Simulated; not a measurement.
**Ru: a surface, (10-10), 4 layers**

What do the surfaces of Ru (10-10), 4 layers cost, and how tightly do they hold an electron? The runs shown use PAW. Its runs: bulk cell relaxed (PAW); bulk in the slab's orientation (PAW); the reference run (PAW); atoms relaxed (PAW); field of 0.2 V/Å along the normal (PAW); no images along the normal (PAW); core holes in 3d of Ru (PAW).

Program: an electronic-structure code. Level of theory: DFT, r2SCAN, PAW with the program's default frozen-core files, scalar-relativistic. These are calculated values, not measurements.

**1. The starting structure**

It takes space group P6_3/mmc (No. 194, hexagonal). The conventional cell has a = 2.679 Å, b = 2.679 Å, c = 4.341 Å, α = 90.00°, β = 90.00°, γ = 120.00°. Ru (site symmetry -6m2) is surrounded by 12 Ru at 2.67 to 2.68 Å.

As a file:

```
Ru
1.0
     2.67936    0.00000    0.00000
    -1.33968    2.32039    0.00000
     0.00000    0.00000    4.34056
Ru
2
Direct
  0.33333 0.66667 0.25000
  0.66667 0.33333 0.75000
```

Atoms are numbered in the order of the input: Ru1, Ru2.

**2. Bulk cell relaxed, PAW**

input.yaml reads:

```yaml
crystal:
  lattice:
    - [2.6793593033, 0.0, 0.0]
    - [-1.3396796516, 2.3203932225, 0.0]
    - [0.0, 0.0, 4.3405620713]
  atoms:
    - { symbol: Ru, position: [0.3333333333, 0.6666666667, 0.25] }
    - { symbol: Ru, position: [0.6666666667, 0.3333333333, 0.75] }
kpoints:
  mp_grid: { grid: [19, 19, 10] }
scf:
  occupations: { method: fermi_dirac, width: 0.05 }
hamiltonian:
  xc: r2scan
  pseudopotentials: { kind: paw }
output:
  forces: true
  stress: true
relax:
  f_tol: 0.005
  max_steps: 40
  cell: {}
```

Run with:

```sh
$ dft run input.yaml --threads 1 --pin off --max-ram 3584MiB --backend cpu --events-out ev --progress --plain --runs-dir out
```

Standard output:

```text
Engine: dft
Pseudopotentials: kind: paw
Pseudopotential: Ru, paw, valence charge 16, recommended cutoff 500 eV (meta_gga)
Functional definition: r2SCAN
  parameter k0 = 0.174
  parameter k1 = 0.065
  parameter a1 = 4.9479
  exchange = r2scan_x(k0 = k0, k1 = k1, a1 = a1)
  correlation = r2scan_c
Crystal: 2 atoms, lattice volume = 26.986 Å³
Basis set: ecut = 500 eV, 687 PW (Γ), exchange–correlation on 80×80×128 points (64 copies of the dense FFT grid, shifted against one another)
Bands: 20, of which v1, the nominal top of the filled ones, is band 16 counted from 1 (15 counted from 0)
Symmetry: 24 space group operations
Space group: P63/mmc (ITA 194), of the structure as read, at distance tolerance 3.0e-5 Å
k-points: 240 of 3610
Non-local potential: Ru, projectors of the file, l = 0: 3, l = 1: 2, l = 2: 2, l = 3: 1
PAW form: soft (Blöchl's): semilocal exchange-correlation on the pseudo side does not see the compensation charge
PAW frozen core: Ru, regenerated for the run's functional (the file was generated under x = pbe(κ = 0.804, μ = 0.2195149727645171), c = pbe(β = 0.06672455060314922))
PAW one-centre angular grid: Ru, 590 points (default); XC on 160 Gauss nodes
Initial density: superposition of atomic densities (neutral atoms: chi_scale 0, normalization atom), corrected by the library's trained network
Initial wavefunctions: pseudopotential atomic-orbital guess
Functional: x = r2scan, c = r2scan; τ floored in thin density (d = 2e-4 eV/Å³)
SCF iter   1: F=—  HF=-11781.375510 eV  |F-HF|=—  |Δ(HF+E_count)|=         —  Δρ=1.09e-2  dr2=1.00e-2  dr2_τ=1.41e-2  ethr=1.77e-3  ⟨swp⟩=5.2  Hψ=19752  notcnv=0
preconditioner: auto → none  [metal: Δε(μ)=0.009 eV  Ē_g=6.138 eV  σ=0.050 eV  W_gap=0.04  n_scr=8 (ndim 8)  ℏωp=28.6 eV  f_vac=0.000  D(μ)=1.30/eV (n_scr^D=10)  sad-step TF]
SCF iter   2: F=—  HF=-11781.396290 eV  |F-HF|=—  |Δ(HF+E_count)|=   2.08e-2  Δρ=5.98e-3  dr2=2.42e-3  dr2_τ=1.92e-4  ethr=3.12e-5  ⟨swp⟩=2.0  Hψ=11489  notcnv=0  defer=8
SCF iter   3: F=—  HF=-11781.399184 eV  |F-HF|=—  |Δ(HF+E_count)|=   2.89e-3  Δρ=1.21e-3  dr2=2.17e-4  dr2_τ=4.01e-5  ethr=7.55e-6  ⟨swp⟩=2.0  Hψ=7226  notcnv=0  defer=8
SCF iter   4: F=—  HF=-11781.399315 eV  |F-HF|=—  |Δ(HF+E_count)|=   1.31e-4  Δρ=2.67e-4  dr2=9.20e-6  dr2_τ=1.66e-6  ethr=6.78e-7  ⟨swp⟩=2.1  Hψ=7976  notcnv=0  defer=8
SCF iter   5: F=—  HF=-11781.399347 eV  |F-HF|=—  |Δ(HF+E_count)|=   3.21e-5  Δρ=6.92e-5  dr2=3.75e-7  dr2_τ=1.36e-7  ethr=2.88e-8  ⟨swp⟩=2.0  Hψ=8606  notcnv=0  defer=8
SCF iter   6: F=-11781.399348 eV  HF=-11781.399348 eV  |F-HF|=1.43e-8  |Δ(HF+E_count)|=   1.18e-6  Δρ=1.14e-5  dr2=1.23e-8  dr2_τ=1.99e-9  ethr=3.13e-10  ⟨swp⟩=5.0  Hψ=19277  notcnv=0
SCF 1 converged in 6 iterations: F = -11781.399348 eV  dr2 = 1.23e-8
relax step   1: F+E_penalty+E_count = -11781.39934814 eV  Δ(F+E_penalty+E_count) = +0.000e0 eV  max|allowed force component| = 9.252e-18 eV/Å  Δτ_max = 0.0000 Å  P = -0.205 GPa  Ω = 26.986 Å³  (6 SCF iters, dr2 threshold 1.00e-7 eV, accepted)
Crystal: 2 atoms, lattice volume = 26.961 Å³
Initial density: handed on by an earlier stage of this run
Initial wavefunctions: those handed on with the density
iter 1 solved again at ethr=5.88e-6 eV; its pass at ethr=3.10e-3 eV (dr2=1.88e-3 eV) is discarded
SCF iter   1: F=—  HF=-11781.344449 eV  |F-HF|=—  |Δ(HF+E_count)|=         —  Δρ=3.36e-3  dr2=2.18e-3  dr2_τ=7.58e-2  ethr=5.88e-6  ⟨swp⟩=2.0  Hψ=29506  notcnv=0
preconditioner: auto → none  [metal: Δε(μ)=0.010 eV  Ē_g=6.146 eV  σ=0.050 eV  W_gap=0.05  n_scr=8 (ndim 8)  ℏωp=28.6 eV  f_vac=0.000  D(μ)=1.54/eV (n_scr^D=22)]
SCF iter   2: F=—  HF=-11781.408031 eV  |F-HF|=—  |Δ(HF+E_count)|=   6.36e-2  Δρ=1.77e-3  dr2=3.66e-4  dr2_τ=6.62e-5  ethr=5.88e-6  ⟨swp⟩=2.4  Hψ=9710  notcnv=0
SCF iter   3: F=—  HF=-11781.408126 eV  |F-HF|=—  |Δ(HF+E_count)|=   9.48e-5  Δρ=9.04e-4  dr2=7.01e-5  dr2_τ=8.66e-6  ethr=1.14e-6  ⟨swp⟩=2.5  Hψ=7620  notcnv=0
SCF iter   4: F=—  HF=-11781.408201 eV  |F-HF|=—  |Δ(HF+E_count)|=   7.54e-5  Δρ=2.29e-4  dr2=7.90e-6  dr2_τ=1.72e-6  ethr=2.19e-7  ⟨swp⟩=2.5  Hψ=8463  notcnv=0
SCF iter   5: F=—  HF=-11781.408201 eV  |F-HF|=—  |Δ(HF+E_count)|=   1.82e-7  Δρ=5.64e-5  dr2=6.14e-7  dr2_τ=6.82e-8  ethr=2.47e-8  ⟨swp⟩=2.4  Hψ=8055  notcnv=0
SCF iter   6: F=-11781.408201 eV  HF=-11781.408201 eV  |F-HF|=9.19e-9  |Δ(HF+E_count)|=   1.01e-8  Δρ=1.50e-5  dr2=5.23e-8  dr2_τ=1.33e-9  ethr=6.25e-10  ⟨swp⟩=4.2  Hψ=17394  notcnv=0
SCF 2 converged in 6 iterations: F = -11781.408201 eV  dr2 = 5.23e-8
relax step   2: F+E_penalty+E_count = -11781.40820113 eV  Δ(F+E_penalty+E_count) = -8.853e-3 eV  max|allowed force component| = 1.619e-17 eV/Å  Δτ_max = 0.0000 Å  P = +0.697 GPa  Ω = 26.961 Å³  energy of the carried Pulay correction = +1.965e-5 eV  (6 SCF iters, dr2 threshold 2.00e-7 eV, accepted)
Crystal: 2 atoms, lattice volume = 27.010 Å³
iter 1 solved again at ethr=1.49e-6 eV; its pass at ethr=3.10e-3 eV (dr2=4.77e-4 eV) is discarded
SCF iter   1: F=—  HF=-11781.406229 eV  |F-HF|=—  |Δ(HF+E_count)|=         —  Δρ=1.44e-3  dr2=4.11e-4  dr2_τ=1.38e-2  ethr=1.49e-6  ⟨swp⟩=2.0  Hψ=29468  notcnv=0
preconditioner: auto → none  [metal: Δε(μ)=0.005 eV  Ē_g=6.126 eV  σ=0.050 eV  W_gap=0.03  n_scr=8 (ndim 8)  ℏωp=28.6 eV  f_vac=0.000  D(μ)=1.52/eV (n_scr^D=22)]
SCF iter   2: F=—  HF=-11781.418489 eV  |F-HF|=—  |Δ(HF+E_count)|=   1.23e-2  Δρ=9.11e-4  dr2=9.22e-5  dr2_τ=1.40e-5  ethr=1.28e-6  ⟨swp⟩=2.2  Hψ=9577  notcnv=0
SCF iter   3: F=—  HF=-11781.418507 eV  |F-HF|=—  |Δ(HF+E_count)|=   1.85e-5  Δρ=4.90e-4  dr2=2.13e-5  dr2_τ=1.63e-6  ethr=2.88e-7  ⟨swp⟩=2.0  Hψ=6634  notcnv=0
SCF iter   4: F=—  HF=-11781.418526 eV  |F-HF|=—  |Δ(HF+E_count)|=   1.84e-5  Δρ=8.26e-5  dr2=1.33e-6  dr2_τ=2.11e-7  ethr=6.66e-8  ⟨swp⟩=2.3  Hψ=8173  notcnv=0
SCF iter   5: F=—  HF=-11781.418526 eV  |F-HF|=—  |Δ(HF+E_count)|=   1.07e-7  Δρ=3.33e-5  dr2=2.69e-7  dr2_τ=2.92e-8  ethr=6.25e-10  ⟨swp⟩=5.0  Hψ=18953  notcnv=0
SCF iter   6: F=-11781.418526 eV  HF=-11781.418526 eV  |F-HF|=8.09e-9  |Δ(HF+E_count)|=   6.51e-8  Δρ=1.17e-5  dr2=3.07e-8  dr2_τ=6.41e-10  ethr=6.25e-10  ⟨swp⟩=4.0  Hψ=15399  notcnv=0
SCF 3 converged in 6 iterations: F = -11781.418526 eV  dr2 = 3.07e-8
relax step   3: F+E_penalty+E_count = -11781.41852567 eV  Δ(F+E_penalty+E_count) = -1.032e-2 eV  max|allowed force component| = 2.082e-17 eV/Å  Δτ_max = 0.0000 Å  P = -0.375 GPa  Ω = 27.010 Å³  energy of the carried Pulay correction = -1.265e-5 eV  (6 SCF iters, dr2 threshold 2.00e-7 eV, accepted)
Crystal: 2 atoms, lattice volume = 26.975 Å³
iter 1 solved again at ethr=1.68e-8 eV; its pass at ethr=3.10e-3 eV (dr2=5.38e-6 eV) is discarded
SCF iter   1: F=—  HF=-11781.418482 eV  |F-HF|=—  |Δ(HF+E_count)|=         —  Δρ=1.50e-4  dr2=5.80e-6  dr2_τ=8.56e-5  ethr=1.68e-8  ⟨swp⟩=2.0  Hψ=24633  notcnv=0
preconditioner: auto → none  [metal: Δε(μ)=0.002 eV  Ē_g=6.141 eV  σ=0.050 eV  W_gap=0.01  n_scr=8 (ndim 8)  ℏωp=28.6 eV  f_vac=0.000  D(μ)=1.52/eV (n_scr^D=22)]
SCF iter   2: F=—  HF=-11781.418582 eV  |F-HF|=—  |Δ(HF+E_count)|=   1.00e-4  Δρ=1.10e-4  dr2=2.49e-6  dr2_τ=4.86e-7  ethr=1.68e-8  ⟨swp⟩=2.0  Hψ=8657  notcnv=0
SCF iter   3: F=—  HF=-11781.418582 eV  |F-HF|=—  |Δ(HF+E_count)|=   6.83e-7  Δρ=4.24e-5  dr2=2.56e-7  dr2_τ=4.14e-8  ethr=7.78e-9  ⟨swp⟩=2.1  Hψ=6925  notcnv=0
SCF iter   4: F=-11781.418582 eV  HF=-11781.418582 eV  |F-HF|=8.14e-8  |Δ(HF+E_count)|=   1.06e-7  Δρ=2.14e-5  dr2=1.22e-7  dr2_τ=6.99e-9  ethr=6.25e-10  ⟨swp⟩=4.7  Hψ=16471  notcnv=0
SCF 4 converged in 4 iterations: F = -11781.418582 eV  dr2 = 1.22e-7
relax step   4: F+E_penalty+E_count = -11781.41858181 eV  Δ(F+E_penalty+E_count) = -5.614e-5 eV  max|allowed force component| = 3.469e-17 eV/Å  Δτ_max = 0.0000 Å  P = +0.068 GPa  Ω = 26.975 Å³  energy of the carried Pulay correction = +9.564e-6 eV  (4 SCF iters, dr2 threshold 2.00e-7 eV, accepted)
Crystal: 2 atoms, lattice volume = 26.980 Å³
iter 1 solved again at ethr=1.63e-11 eV; its pass at ethr=3.10e-3 eV (dr2=5.20e-9 eV) is discarded
SCF iter   1: F=—  HF=-11781.418577 eV  |F-HF|=—  |Δ(HF+E_count)|=         —  Δρ=7.55e-6  dr2=5.51e-9  dr2_τ=2.21e-6  ethr=1.63e-11  ⟨swp⟩=3.0  Hψ=28920  notcnv=0
preconditioner: auto → none  [metal: Δε(μ)=0.002 eV  Ē_g=6.137 eV  σ=0.050 eV  W_gap=0.01  n_scr=8 (ndim 8)  ℏωp=28.6 eV  f_vac=0.000  D(μ)=1.52/eV (n_scr^D=22)]
SCF iter   2: F=—  HF=-11781.418580 eV  |F-HF|=—  |Δ(HF+E_count)|=   2.56e-6  Δρ=1.34e-5  dr2=4.16e-8  dr2_τ=3.19e-9  ethr=1.63e-11  ⟨swp⟩=3.1  Hψ=12470  notcnv=0  recentre
SCF iter   3: F=—  HF=-11781.418580 eV  |F-HF|=—  |Δ(HF+E_count)|=   5.58e-9  Δρ=1.01e-5  dr2=2.29e-8  dr2_τ=1.62e-9  ethr=1.63e-11  ⟨swp⟩=2.1  Hψ=6837  notcnv=0
SCF iter   4: F=-11781.418580 eV  HF=-11781.418580 eV  |F-HF|=2.40e-10  |Δ(HF+E_count)|=   4.84e-9  Δρ=1.29e-6  dr2=4.37e-10  dr2_τ=2.32e-11  ethr=1.63e-11  ⟨swp⟩=2.7  Hψ=18869  notcnv=0
SCF 5 converged in 4 iterations: F = -11781.418580 eV  dr2 = 4.37e-10
relax step   5: F+E_penalty+E_count = -11781.41857957 eV  Δ(F+E_penalty+E_count) = +2.241e-6 eV  max|allowed force component| = 4.626e-17 eV/Å  Δτ_max = 0.0000 Å  P = -0.001 GPa  Ω = 26.980 Å³  energy of the carried Pulay correction = +6.142e-6 eV  (4 SCF iters, dr2 threshold 1.20e-8 eV, accepted)
Initial wavefunctions: pseudopotential atomic-orbital guess (no wavefunctions were taken with the density)
iter 1 solved again at ethr=1.84e-8 eV; its pass at ethr=3.10e-3 eV (dr2=5.89e-6 eV) is discarded
SCF iter   1: F=—  HF=-11781.418605 eV  |F-HF|=—  |Δ(HF+E_count)|=         —  Δρ=6.38e-5  dr2=1.34e-7  dr2_τ=1.29e-6  ethr=1.84e-8  ⟨swp⟩=3.3  Hψ=34544  notcnv=0
SCF iter   2: F=—  HF=-11781.418605 eV  |F-HF|=—  |Δ(HF+E_count)|=   5.31e-7  Δρ=2.72e-5  dr2=2.10e-8  dr2_τ=3.43e-8  ethr=4.20e-10  ⟨swp⟩=2.2  Hψ=8541  notcnv=0
SCF iter   3: F=—  HF=-11781.418605 eV  |F-HF|=—  |Δ(HF+E_count)|=   5.72e-8  Δρ=4.71e-6  dr2=6.69e-10  dr2_τ=1.26e-9  ethr=6.57e-11  ⟨swp⟩=2.6  Hψ=8566  notcnv=0
SCF iter   4: F=—  HF=-11781.418605 eV  |F-HF|=—  |Δ(HF+E_count)|=   3.17e-9  Δρ=7.98e-7  dr2=8.70e-11  dr2_τ=2.94e-11  ethr=2.09e-12  ⟨swp⟩=2.0  Hψ=8203  notcnv=0
SCF iter   5: F=-11781.418605 eV  HF=-11781.418605 eV  |F-HF|=3.64e-12  |Δ(HF+E_count)|=  2.91e-11  Δρ=2.67e-7  dr2=8.18e-12  dr2_τ=3.63e-12  ethr=1.00e-12  ⟨swp⟩=6.0  Hψ=22943  notcnv=0
SCF 6 converged in 5 iterations: F = -11781.418605 eV  dr2 = 8.18e-12
relax step   6: F+E_penalty+E_count = -11781.41860499 eV  Δ(F+E_penalty+E_count) = -2.542e-5 eV  max|allowed force component| = 1.619e-17 eV/Å  Δτ_max = 0.0000 Å  P = -0.000 GPa  Ω = 26.980 Å³  stress off target by 1.31e-2 GPa  SCF on the basis re-selected at this cell (its energy is not comparable with the rows above)  (5 SCF iters)
basis re-selected at this cell: Δ(F+E_penalty+E_count) = -2.542e-5 eV, ΔP = +0.000 GPa vs the last step (what re-selecting the basis moved, of the pressure what is left beyond the Pulay correction that the steps carried, after the strain that the cell walked since its last selection, with what the two solves' SCF thresholds leave and, on support functions, any second-order correction that the steps lacked; it is no measure of the basis error at this ecutwfc). This SCF's stress stands 1.31e-2 GPa from its target on what of the cell is left free (relax.cell.stress_tol is 5.00e-2 GPa) and its largest allowed force component is 1.62e-17 eV/Å (relax.f_tol is 5.00e-3 eV/Å): within both
SCF converged after 5 iterations
Free energy (F): -11781.418605 eV
Harris-Foulkes:  -11781.418605 eV  (|F-HF|=3.64e-12)
Internal energy: -11781.406290 eV  (E = F + TS)
E sigma→0 (E₀):  -11781.412448 eV
Entropy (-TS):   -0.012315 eV (-6.157 meV/atom)
Fermi energy:    23.587973 eV
--- Per-component energies (eV) ---
  E_band       = -132.910152
  E_kinetic    = 1028.642308
  E_local      = -2500.024422  (includes V_loc(G=0)·N_el)
  E_nonlocal   = 685.582347
  E_hartree    = 803.043579
  E_xc         = -368.672343
  E_vxc        = -534.126898  (∫ρ·V_xc dr)
  E_paw        = -6957.712121  (= ΣΔE_a)
  E_vpaw       = -456.656781  (= ΣTr[D̂ρ^β])
  E_aug_tail   = 0.000200  (compensation charges beyond the density's cutoff)
  E_vtau       = 37.585810  (kinetic-family band-sum trace: ∫τ·v_τ [+ j·A + Jᵃ·Aᵃ] dr)
  E_ewald      = -4471.643927
  E_core_change = -0.621911  (= ΣΔE_core)
  E_smearing   = -0.012315  (= −TS)
  E_closure    = 0.000000  (closes the sum)
  Σ components = -11781.418605   (vs F -11781.418605, Δ=0.00e0)
--- Forces (eV/Å), atoms counted from 1 ---
  atom   1  Ru    -0.00000000    -0.00000000     0.00000000
  atom   2  Ru     0.00000000     0.00000000    -0.00000000
  max |Σ_I F_I| component: 4.63e-18 eV/Å
--- Stress (GPa, compression-positive) ---
        0.005787       0.000000       0.000000
        0.000000       0.005787       0.000000
        0.000000       0.000000      -0.013054
  P = ⅓ Tr σ = -0.0005 GPa (-0.005 kbar)
--- Relaxed structure (5 steps of the walk, 5 accepted, 1 SCFs on fresh bases) ---
  F+E_penalty+E_count = -11781.41860499 eV   max|allowed force component| = 1.619e-17 eV/Å   (the final SCF, on the basis selected at the relaxed cell)
  cell:  # Å, volume = 26.9800 Å³
    - [2.7028907934609583, -2.912103732490653e-11, 3.727497596873637e-34]
    - [-1.3514453967052595, 2.3407720908068286, 5.585730305101677e-34]
    - [6.503049653748986e-34, 1.4399609947587038e-33, 4.264369037210584]
  atoms:
    - { symbol: Ru, position: [0.3333333333333333, 0.6666666666666666, 0.25] }
    - { symbol: Ru, position: [0.6666666666666666, 0.33333333333333337, 0.7500000000000001] }
```

Run time: 48 s. Hardware: 1 thread of Intel Xeon Platinum 8375C at 2.90GHz (Ice Lake), shared host; peak memory 0.51 GiB.

Relaxation path:

| step | energy from step 1 (eV/cell) | largest force component (eV/Å) | pressure (GPa) | volume (Å³) |
| --- | --- | --- | --- | --- |
| 1 | 0.0000 | 0.0000 | -0.21 | 26.99 |
| 2 | -0.0089 | 0.0000 | 0.70 | 26.96 |
| 3 | -0.0192 | 0.0000 | -0.37 | 27.01 |
| 4 | -0.0192 | 0.0000 | 0.07 | 26.97 |
| 5 | -0.0192 | 0.0000 | 0.00 | 26.98 |
| 6 | -0.0193 | 0.0000 | 0.00 | 26.98 |

Step 1 is the start. Step 6 repeats the geometry before on a plane-wave basis chosen anew for that cell, so the energy can jump there without any move; the table keeps such jumps.

| input's cell | before | after | change |
| --- | --- | --- | --- |
| a (Å) | 2.679 | 2.703 | +0.9 % |
| b (Å) | 2.679 | 2.703 | +0.9 % |
| c (Å) | 4.341 | 4.264 | -1.8 % |
| volume (Å³/atom) | 13.49 | 13.49 | -0.0 % |

**3. Bulk in the slab's orientation, PAW**

input.yaml reads:

```yaml
crystal:
  lattice:
    - [-1.3514453967, 2.3407720908, 0.0]
    - [0.0, 0.0, 4.2643690372]
    - [4.0543361902, 2.3407720908, 0.0]
  atoms:
    - { symbol: Ru, position: [0.5, 0.25, 0.166666667] }
    - { symbol: Ru, position: [0.0, 0.25, 0.666666667] }
    - { symbol: Ru, position: [0.0, 0.75, 0.333333333] }
    - { symbol: Ru, position: [0.5, 0.75, 0.833333333] }
kpoints:
  mp_grid: { grid: [12, 8, 7] }
scf:
  occupations: { method: fermi_dirac, width: 0.05 }
hamiltonian:
  xc: r2scan
  pseudopotentials: { kind: paw }
output:
  forces: true
  stress: true
  eigenvalues: true
```

Run with:

```sh
$ dft run input.yaml --threads 1 --pin off --max-ram 3584MiB --backend cpu --events-out ev --progress --plain --runs-dir out
```

Standard output, cut to the lines that bear on the results:

```text
[...]
Pseudopotentials: kind: paw
Pseudopotential: Ru, paw, valence charge 16, recommended cutoff 500 eV (meta_gga)
Functional definition: r2SCAN
[...]
Crystal: 4 atoms, lattice volume = 53.960 Å³
Basis set: ecut = 500 eV, 1371 PW (Γ), exchange–correlation on 80×128×144 points (64 copies of the dense FFT grid, shifted against one another)
Bands: 39, of which v1, the nominal top of the filled ones, is band 32 counted from 1 (31 counted from 0)
[...]
  atom   1  Ru    -0.00113077    -0.00065285     0.00000000
  atom   2  Ru    -0.00113077    -0.00065285     0.00000000
  atom   3  Ru     0.00113077     0.00065285    -0.00000000
  atom   4  Ru     0.00113077     0.00065285    -0.00000000
[...]
--- Stress (GPa, compression-positive) ---
        0.113968       0.116088       0.000000
        0.116088      -0.020079       0.000000
        0.000000       0.000000       0.000375
  P = ⅓ Tr σ = 0.0314 GPa (0.314 kbar)
--- Band table (eV; the first three rows and the last of 140) ---
[...]
```

It took 22 s on 1 thread of Intel Xeon Platinum 8375C at 2.90GHz (Ice Lake), shared host; peak memory 0.64 GiB.

Read from it: pressure 0.03 GPa; no gap.

**4. The slab as cut**

The slab cell holds 4 atoms: a = 2.703 Å, b = 4.264 Å, c = 19.121 Å, α = 90.00°, β = 90.00°, γ = 90.00°.

[end of part 1 of 3]
